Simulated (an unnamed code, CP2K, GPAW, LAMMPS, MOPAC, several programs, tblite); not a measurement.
# KF from cheap methods to r2SCAN, part 2 of 3

Aim: run KF through methods of unlike cost and see what each gets.

Several programs; a static lattice, no spin polarisation.

## 4. PM7 (semi-empirical, MOPAC 23.2.5)

The gap of PM6 and PM7 is a difference of Hartree-Fock-like orbital energies, with no screening; it often comes out too large, and it hangs on the parameters.

Contents of run.mop:

```
PM7 1SCF GRADIENTS AUX(PRECISION=6) THREADS=1
crystal as a cluster of 3x3x2 conventional cells

K -0.000000 1 2.589417 1 10.213135 1
K 2.242501 1 1.294709 1 2.306192 1
F -0.000000 1 2.589417 1 2.306192 1
F 2.242501 1 1.294709 1 4.941840 1
K -0.000000 1 2.589417 1 4.941840 1
K 2.242501 1 1.294709 1 7.577487 1
F -0.000000 1 2.589417 1 7.577487 1
F 2.242501 1 1.294709 1 10.213135 1
K -2.242501 1 6.473543 1 10.213135 1
K -0.000000 1 5.178834 1 2.306192 1
F -2.242501 1 6.473543 1 2.306192 1
F -0.000000 1 5.178834 1 4.941840 1
K -2.242501 1 6.473543 1 4.941840 1
K -0.000000 1 5.178834 1 7.577487 1
F -2.242501 1 6.473543 1 7.577487 1
F -0.000000 1 5.178834 1 10.213135 1
K -4.485002 1 10.357669 1 10.213135 1
K -2.242501 1 9.062960 1 2.306192 1
F -4.485002 1 10.357669 1 2.306192 1
F -2.242501 1 9.062960 1 4.941840 1
K -4.485002 1 10.357669 1 4.941840 1
K -2.242501 1 9.062960 1 7.577487 1
F -4.485002 1 10.357669 1 7.577487 1
F -2.242501 1 9.062960 1 10.213135 1
K 4.485002 1 2.589417 1 10.213135 1
K 6.727503 1 1.294709 1 2.306192 1
F 4.485002 1 2.589417 1 2.306192 1
F 6.727503 1 1.294709 1 4.941840 1
K 4.485002 1 2.589417 1 4.941840 1
K 6.727503 1 1.294709 1 7.577487 1
F 4.485002 1 2.589417 1 7.577487 1
F 6.727503 1 1.294709 1 10.213135 1
K 2.242501 1 6.473543 1 10.213135 1
K 4.485002 1 5.178834 1 2.306192 1
F 2.242501 1 6.473543 1 2.306192 1
F 4.485002 1 5.178834 1 4.941840 1
K 2.242501 1 6.473543 1 4.941840 1
K 4.485002 1 5.178834 1 7.577487 1
F 2.242501 1 6.473543 1 7.577487 1
F 4.485002 1 5.178834 1 10.213135 1
K -0.000000 1 10.357669 1 10.213135 1
K 2.242501 1 9.062960 1 2.306192 1
F -0.000000 1 10.357669 1 2.306192 1
F 2.242501 1 9.062960 1 4.941840 1
K -0.000000 1 10.357669 1 4.941840 1
K 2.242501 1 9.062960 1 7.577487 1
F -0.000000 1 10.357669 1 7.577487 1
F 2.242501 1 9.062960 1 10.213135 1
K 8.970004 1 2.589417 1 10.213135 1
K 11.212505 1 1.294709 1 2.306192 1
F 8.970004 1 2.589417 1 2.306192 1
F 11.212505 1 1.294709 1 4.941840 1
K 8.970004 1 2.589417 1 4.941840 1
K 11.212505 1 1.294709 1 7.577487 1
F 8.970004 1 2.589417 1 7.577487 1
F 11.212505 1 1.294709 1 10.213135 1
K 6.727503 1 6.473543 1 10.213135 1
K 8.970004 1 5.178834 1 2.306192 1
F 6.727503 1 6.473543 1 2.306192 1
F 8.970004 1 5.178834 1 4.941840 1
K 6.727503 1 6.473543 1 4.941840 1
K 8.970004 1 5.178834 1 7.577487 1
F 6.727503 1 6.473543 1 7.577487 1
F 8.970004 1 5.178834 1 10.213135 1
K 4.485002 1 10.357669 1 10.213135 1
K 6.727503 1 9.062960 1 2.306192 1
F 4.485002 1 10.357669 1 2.306192 1
F 6.727503 1 9.062960 1 4.941840 1
K 4.485002 1 10.357669 1 4.941840 1
K 6.727503 1 9.062960 1 7.577487 1
F 4.485002 1 10.357669 1 7.577487 1
F 6.727503 1 9.062960 1 10.213135 1
Tv 13.455007 1 0.000000 1 0.000000 1
Tv -6.727503 1 11.652377 1 0.000000 1
Tv 0.000000 1 0.000000 1 10.542591 1
```

Started as:

```console
> mopac run.mop
```

The log of the run (excerpt; [...] marks lines left out):

```text
[...]
           Empirical Formula: K36 F36  =    72 atoms
[...]
     SCF FIELD WAS ACHIEVED
[...]
                                                       MOPAC v23.2.5 Linux
          FINAL HEAT OF FORMATION =      -5000.51158 KCAL/MOL =  -20922.14044 KJ/MOL
          H.o.F. per unit cell    =       -138.90310 KCAL, for 36 unit cells, unit cell = K1 F1
          GRADIENT NORM           =         78.02987          =       9.19591 PER ATOM
          IONIZATION POTENTIAL    =         12.767121 EV
          HOMO LUMO ENERGIES (EV) =        -12.767  2.180
          NO. OF FILLED LEVELS    =        144
          MOLECULAR WEIGHT        =       2091.4812         POINT GROUP:  C2h
          VOLUME OF UNIT CELL     =       1652.897 CUBIC ANGSTROMS
          DENSITY                 =          2.101 GRAMS/CC
                              A   =         13.455 ANGSTROMS
                              B   =         13.455 ANGSTROMS
                              C   =         10.543 ANGSTROMS
[...]
 * JOB ENDED NORMALLY *
[...]
```

Hardware: 1 thread of Intel Xeon Platinum 8259CL at 2.50GHz (Skylake/Cascade Lake), shared host.

Gap 14.95 eV. The 72 atoms of the cluster fold only a few k-points onto the zone centre, so gap and energy may not be converged in the cluster's size.

Further single points at scaled volumes (the reference cell, shape and fractional coordinates held; logs not shown):

| volume (Å³/atom) | energy (meV/atom, from the lowest) |
| --- | --- |
| 20.20 | 19.2 |
| 21.58 | 0.0 |
| 22.96 | 4.4 |
| 24.33 | 37.5 |
| 25.71 | 89.4 |

A third-order Birch-Murnaghan fit gives V₀ = 21.93 Å³ an atom and B₀ = 48 GPa, with shape and fractional coordinates held.

## 5. GFN1-xTB (tight binding, tblite 0.8.0)

Contents of run.py:

```python
import json
from ase import Atoms
from ase.build import make_supercell
from ase.units import Bohr, GPa, Hartree
from tblite.interface import Calculator

atoms = Atoms(['K', 'K', 'F', 'F'],
              cell=[[4.485002, 0.0, 0.0], [-2.242501, 3.884126, 0.0], [0.0, 0.0, 5.271296]],
              scaled_positions=[[0.333333, 0.666667, -0.0625], [0.666667, 0.333333, 0.4375], [0.333333, 0.666667, 0.4375], [0.666667, 0.333333, 0.9375]],
              pbc=True)
cluster = make_supercell(atoms, [[3, 0, 0], [0, 3, 0], [0, 0, 2]])
calc = Calculator('GFN1-xTB', cluster.numbers, cluster.positions / Bohr, lattice=cluster.cell[:] / Bohr, periodic=cluster.pbc)
calc.set('temperature', 0.02 / Hartree)
calc.set('max-iter', 150)
res = calc.singlepoint()
levels = res.get('orbital-energies') * Hartree
nv = round(res.get('orbital-occupations').sum() / 2)
cells = len(cluster) // len(atoms)
out = {'energy_per_cell': res.get('energy') * Hartree / cells, 'homo': levels[nv - 1], 'lumo': levels[nv],
       'stress': (-res.get('virial') * Hartree / cluster.get_volume() / GPa).tolist(), 'charges': res.get('charges')[:len(atoms)].tolist(), 'electrons': 2 * nv / cells}
json.dump(out, open('results.json', 'w'))
for key, value in out.items():
    print(key, value)
```

Started as:

```console
> python run.py
```

The log of the run:

```text
------------------------------------------------------------
  cycle        total energy    energy error   density error
------------------------------------------------------------
      1     -190.3341603392  -1.9027455E+02   7.0696273E-01
      2      671.4216119585   8.6175577E+02   1.5358931E+00
      3     -176.9827616831  -8.4840437E+02   4.3669734E-01
      4     -181.0275826842  -4.0448210E+00   2.3545805E-01
      5     -188.5249848918  -7.4974022E+00   1.9281134E-01
      6     -187.5009225236   1.0240624E+00   2.0080554E-01
      7     -201.5966019441  -1.4095679E+01   3.3884756E-02
      8     -200.4161550696   1.1804469E+00   5.3446337E-02
      9     -200.5007383931  -8.4583324E-02   5.0609407E-02
     10     -200.8091271578  -3.0838876E-01   4.4086958E-02
     11     -201.2515455272  -4.4241837E-01   3.0662120E-02
     12     -201.4869055675  -2.3536004E-01   2.1184432E-02
     13     -201.6271193044  -1.4021374E-01   1.1641701E-02
     14     -201.6705297187  -4.3410414E-02   6.5620291E-03
     15     -201.6859401695  -1.5410451E-02   3.0085079E-03
     16     -201.6891904298  -3.2502603E-03   1.4267448E-03
     17     -201.6899827894  -7.9235957E-04   5.4679453E-04
     18     -201.6900994980  -1.1670864E-04   2.1414603E-04
     19     -201.6901201371  -2.0639061E-05   2.6481388E-05
     20     -201.6901203934  -2.5633292E-07   1.2400660E-05
------------------------------------------------------------

energy_per_cell -304.90376240705183
homo 13.924753785026757
lumo 15.900092559726088
stress [[-4.761191876671961, -0.007128071440206427, 0.00020185317806859304], [-0.00712807144020647, -4.769423460383687, -0.00011653997620494764], [0.00020185317806859385, -0.00011653997620492567, -3.086673910791599]]
charges [0.6316942236876726, 0.6316942238497494, -0.63213062712139, -0.632178946778629]
electrons 16.0
```

Gap 1.98 eV; pressure -4.2 GPa. The 72 atoms of the cluster fold only a few k-points onto the zone centre, so gap and energy may not be converged in the cluster's size. The state is unphysical (a highest filled level at 14 eV), so these numbers say nothing of the crystal.

## 6. PBE/DZVP (small basis, CP2K 2026.2)

A small atomic basis brings errors of its own in gap and pressure, and the grid adds noise to the pressure.

Contents of run.inp:

```
&GLOBAL
 PROJECT run
 RUN_TYPE ENERGY_FORCE
 PRINT_LEVEL LOW
&END GLOBAL
&FORCE_EVAL
 METHOD QS
 STRESS_TENSOR ANALYTICAL
 &DFT
  BASIS_SET_FILE_NAME BASIS_MOLOPT
  POTENTIAL_FILE_NAME GTH_POTENTIALS
  &QS
   EXTRAPOLATION USE_GUESS
  &END QS
  &MGRID
   CUTOFF 700
   REL_CUTOFF 50
  &END MGRID
  &XC
   &XC_FUNCTIONAL PBE
   &END XC_FUNCTIONAL
  &END XC
  &KPOINTS
   SCHEME MONKHORST-PACK 5 5 5
   SYMMETRY F
   FULL_GRID F
  &END KPOINTS
  &SCF
   ADDED_MOS 10
   EPS_SCF 1e-6
   MAX_SCF 80
   &DIAGONALIZATION
   &END DIAGONALIZATION
   &MIXING
    METHOD BROYDEN_MIXING
    ALPHA 0.3
   &END MIXING
   &SMEAR
    METHOD FERMI_DIRAC
    ELECTRONIC_TEMPERATURE [K] 232
   &END SMEAR
   &PRINT
    &ITERATION_INFO
    &END ITERATION_INFO
   &END PRINT
  &END SCF
  &PRINT
   &BAND_STRUCTURE
    FILE_NAME bands.bs
    ADDED_MOS 6
    &KPOINT_SET
     UNITS B_VECTOR
     SPECIAL_POINT 0.00000000 0.00000000 0.00000000
     NPOINTS 0
    &END KPOINT_SET
    &KPOINT_SET
     UNITS B_VECTOR
     SPECIAL_POINT 0.50000000 0.00000000 0.00000000
     NPOINTS 0
    &END KPOINT_SET
    &KPOINT_SET
     UNITS B_VECTOR
     SPECIAL_POINT 0.33333333 0.33333333 0.00000000
     NPOINTS 0
    &END KPOINT_SET
    &KPOINT_SET
     UNITS B_VECTOR
     SPECIAL_POINT 0.00000000 0.00000000 0.50000000
     NPOINTS 0
    &END KPOINT_SET
    &KPOINT_SET
     UNITS B_VECTOR
     SPECIAL_POINT 0.50000000 0.00000000 0.50000000
     NPOINTS 0
    &END KPOINT_SET
    &KPOINT_SET
     UNITS B_VECTOR
     SPECIAL_POINT 0.33333333 0.33333333 0.50000000
     NPOINTS 0
    &END KPOINT_SET
    &KPOINT_SET
     UNITS B_VECTOR
     SPECIAL_POINT 0.25000000 0.00000000 0.00000000
     NPOINTS 0
    &END KPOINT_SET
    &KPOINT_SET
     UNITS B_VECTOR
     SPECIAL_POINT 0.00000000 0.25000000 0.00000000
     NPOINTS 0
    &END KPOINT_SET
    &KPOINT_SET
     UNITS B_VECTOR
     SPECIAL_POINT 0.00000000 0.00000000 0.25000000
     NPOINTS 0
    &END KPOINT_SET
    &KPOINT_SET
     UNITS B_VECTOR
     SPECIAL_POINT 0.25000000 0.25000000 0.00000000
     NPOINTS 0
    &END KPOINT_SET
    &KPOINT_SET
     UNITS B_VECTOR
     SPECIAL_POINT 0.25000000 0.00000000 0.25000000
     NPOINTS 0
    &END KPOINT_SET
    &KPOINT_SET
     UNITS B_VECTOR
     SPECIAL_POINT 0.00000000 0.25000000 0.25000000
     NPOINTS 0
    &END KPOINT_SET
    &KPOINT_SET
     UNITS B_VECTOR
     SPECIAL_POINT 0.25000000 0.25000000 0.25000000
     NPOINTS 0
    &END KPOINT_SET
   &END BAND_STRUCTURE
  &END PRINT
 &END DFT
 &SUBSYS
  &CELL
   A 4.48500218 0.00000000 0.00000000
   B -2.24250109 3.88412583 0.00000000
   C 0.00000000 0.00000000 5.27129565
  &END CELL
  &COORD
   SCALED
   K 0.33333333 0.66666667 -0.06250000
   K 0.66666667 0.33333333 0.43750000
   F 0.33333333 0.66666667 0.43750000
   F 0.66666667 0.33333333 0.93750000
  &END COORD
  &KIND K
   BASIS_SET DZVP-MOLOPT-SR-GTH
   POTENTIAL GTH-PBE
  &END KIND
  &KIND F
   BASIS_SET DZVP-MOLOPT-SR-GTH
   POTENTIAL GTH-PBE
  &END KIND
 &END SUBSYS
 &PRINT
  &STRESS_TENSOR
  &END STRESS_TENSOR
  &FORCES
  &END FORCES
 &END PRINT
&END FORCE_EVAL
```

Started as:

```console
> cp2k.psmp -i run.inp
```

The log of the run (excerpt; [...] marks lines left out):

```text
[...]
 CP2K| version string:                                       CP2K version 2026.2
[...]
                             - Atoms:                                          4
[...]
                             - Spherical basis functions:                     54
[...]
 Number of electrons:                                                         32
[...]
  *** SCF run converged in    13 steps ***
[...]
  Overlap energy of the core charge distribution:               0.00000000000000
  Self energy of the core charge distribution:               -242.87325611314634
  Core Hamiltonian energy:                                     63.45120081838721
  Hartree energy:                                              92.39882311748146
  Exchange-correlation energy:                                -18.21470624231429
  Electronic entropic energy:                                  -0.00000000000000
  Fermi energy:                                                 0.03496750691297
  Total energy:                                              -105.23793841959197
  Total energy (extrapolated to T->0):                       -105.23793841959197
[...]
 ENERGY| Total FORCE_EVAL ( QS ) energy [hartree]           -105.237916871195168
[...]
```

Gap 5.51 eV; pressure 1.4 GPa.

Further single points at scaled volumes (the reference cell, shape and fractional coordinates held; logs not shown):

```
volume (Å³/atom)  energy (meV/atom, from the lowest)
           20.20                                68.9
           21.58                                26.3
           22.96                                 5.1
           24.33                                 0.0
           25.71                                 6.0
```

A third-order Birch-Murnaghan fit gives V₀ = 24.21 Å³ an atom and B₀ = 24 GPa, with shape and fractional coordinates held.

(Part 2 of 3 ends here.)
